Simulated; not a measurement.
# Pb2W: the cost of one run

Method: DFT PBE, scalar-relativistic, plane waves, PAW.

1 further run of the same task is left out (set aside as unsound or not needed). Runs told in other sessions of the task aren't counted.

## (1) The system as given

It takes space group I4/mmm (No. 139, tetragonal). Conventional cell: a = 3.217 Å, b = 3.217 Å, c = 7.873 Å, α = 90.00°, β = 90.00°, γ = 90.00°. Around Si (site symmetry 4mm) lie 5 Si at 2.60 to 2.64 Å and 5 Mo at 2.62 to 2.64 Å. Mo (site symmetry 4/mmm) is surrounded by 10 Si at 2.62 to 2.64 Å.

Coordinates:

```cif
data_structure
_symmetry_space_group_name_H-M 'I4/mmm'
_symmetry_Int_Tables_number 139
_cell_length_a 3.2168
_cell_length_b 3.2168
_cell_length_c 7.8730
_cell_angle_alpha 90.000
_cell_angle_beta 90.000
_cell_angle_gamma 90.000
_cell_volume 81.47
loop_
_atom_site_label
_atom_site_type_symbol
_atom_site_symmetry_multiplicity
_atom_site_Wyckoff_symbol
_atom_site_fract_x
_atom_site_fract_y
_atom_site_fract_z
_atom_site_occupancy
Si1 Si 4 e 0.00000 0.00000 0.33510 1
Mo1 Mo 2 a 0.00000 0.00000 0.00000 1
```

This cell was relaxed beforehand with the same method: volume 13.58 Å³/atom, gap on the mesh none (metal).

## (2) Swap Mo → W, Si → Pb

Pb2W starts from the relaxed positions of Si2Mo, with all lengths scaled by 1.136, a guess from tabulated radii.

## (3) Probe: one point at the start (Pb2W)

input.yaml

```yaml
crystal:
  lattice:
    - [-1.8273585277, 1.8273585277, 4.4723384528]
    - [1.8273585277, -1.8273585277, 4.4723384528]
    - [1.8273585277, 1.8273585277, -4.4723384528]
  atoms:
    - { symbol: Pb, position: [0.3350991381, 0.3350991381, 0.0] }
    - { symbol: Pb, position: [0.6649008619, 0.6649008619, 0.0] }
    - { symbol: W, position: [0.0, 0.0, 0.0] }
basis:
  ecutwfc: 420
kpoints:
  mp_grid: { grid: [8, 8, 8] }
hamiltonian:
  xc: pbe
scf:
  occupations: { method: gaussian, width: 0.1 }
output:
  forces: true
  stress: true
  eigenvalues: true
```

The run is started by

```console
$ dft run input.yaml --threads 1 --pin off --max-ram 2560MiB --backend cpu --events-out ev --progress --plain --runs-dir out
```

Q: Estimate wall time and peak memory on 1 thread of Arm Neoverse V1, shared host.

About 6.6 s, with a peak of 0.39 GiB.
